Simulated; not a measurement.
**YIr2: a trial structure relaxed**

Aim: relax YIr2 from this start, Cu2Sb type (P4/nmm, No. 129), and see where it ends.

Method: DFT PBE, scalar-relativistic, plane waves, PAW.

## 1. The system as given

Symmetry: P4/nmm, No. 129, tetragonal system. The conventional cell has a = 4.065 Å, b = 4.065 Å, c = 6.203 Å, α = 90.00°, β = 90.00°, γ = 90.00°. Y (site symmetry 4mm) is surrounded by 9 Ir at 2.67 to 2.88 Å. Around Ir (site symmetry -4m2) lie 8 Ir at 2.63 to 2.87 Å and 4 Y at 2.76 Å. Ir (site symmetry 4mm) is surrounded by 4 Ir at 2.63 Å and 5 Y at 2.67 to 2.88 Å.

As a file:

```
Y Ir
1.0
     4.06542    0.00000    0.00000
     0.00000    4.06542    0.00000
     0.00000    0.00000    6.20303
Y Ir
2 4
Direct
  0.00000 0.50000 0.70000
  0.50000 0.00000 0.30000
  0.00000 0.00000 0.00000
  0.50000 0.50000 0.00000
  0.00000 0.50000 0.27000
  0.50000 0.00000 0.73000
```

## 2. A first look at the start

Contents of input.yaml:

```yaml
crystal:
  lattice:
    - [4.0654211242, 0.0, 0.0]
    - [0.0, 4.0654211242, 0.0]
    - [0.0, 0.0, 6.203026069]
  atoms:
    - { symbol: "Y", position: [0.0, 0.5, 0.7] }
    - { symbol: "Y", position: [0.5, 0.0, 0.3] }
    - { symbol: Ir, position: [0.0, 0.0, 0.0] }
    - { symbol: Ir, position: [0.5, 0.5, 0.0] }
    - { symbol: Ir, position: [0.0, 0.5, 0.27] }
    - { symbol: Ir, position: [0.5, 0.0, 0.73] }
basis:
  ecutwfc: 420
kpoints:
  mp_grid: { grid: [4, 4, 4] }
hamiltonian:
  xc: pbe
scf:
  occupations: { method: gaussian, width: 0.1 }
  lower_state_search: "off"
output:
  forces: true
  stress: true
  eigenvalues: true
```

Launch:

```sh
$ dft run input.yaml --threads 1 --pin off --max-ram 2560MiB --backend cpu --events-out ev --progress --plain --runs-dir out
```

Output, shortened:

```text
Warning: RAYON_NUM_THREADS=1 ignored (pool sized by the plan → 1); use --threads N
[...]
Pseudopotentials: kind: paw
Pseudopotential: Y, paw, valence charge 11, recommended cutoff 420 eV (normal), Y.paw
Pseudopotential: Ir, paw, valence charge 17, recommended cutoff 420 eV (normal), Ir.paw
Functional definition: PBE
[...]
Crystal: 6 atoms, lattice volume = 102.521 Å³
Basis set: ecut = 420 eV, 2013 PW (Γ), exchange–correlation on 60×60×90 points (8 copies of the dense FFT grid, shifted against one another)
Bands: 54, of which v1, the nominal top of the filled ones, is band 45 counted from 1 (44 counted from 0)
Symmetry: 16 space group operations
Space group: P4/nmm (ITA 129), of the structure as read, at distance tolerance 4.7e-5 Å
[...]
SCF converged after 7 iterations
Free energy (F): -55438.595494 eV
[...]
E sigma→0 (E₀):  -55438.577171 eV
Entropy (-TS):   -0.036646 eV (-6.108 meV/atom)
Fermi energy:    19.698563 eV
[...]
--- Forces (eV/Å), atoms counted from 1 ---
  atom   1  Y      0.00000000     0.00000000    -2.90064215
  atom   2  Y      0.00000000     0.00000000     2.90064215
  atom   3  Ir     0.00000000     0.00000000     0.00000000
  atom   4  Ir     0.00000000     0.00000000     0.00000000
  atom   5  Ir     0.00000000     0.00000000     0.47911546
  atom   6  Ir     0.00000000     0.00000000    -0.47911546
[...]
--- Stress (GPa, compression-positive) ---
       22.269161       0.000000       0.000000
        0.000000      22.269161       0.000000
        0.000000       0.000000      37.812292
  P = ⅓ Tr σ = 27.4502 GPa (274.502 kbar)
--- Band table (eV; the first three rows and the last of 18) ---
[...]
```

Wall time 2.7 s (1 thread of Intel Xeon 6975P-C (Granite Rapids), shared host); peak memory 0.42 GiB.

The probe gives pressure 27.5 GPa, largest force 2.90 eV/Å, gap on this mesh none (metal). With stress or forces this large, a rough relaxation on a coarse mesh goes ahead of the careful one.

(Part 1 of 3 ends here.)
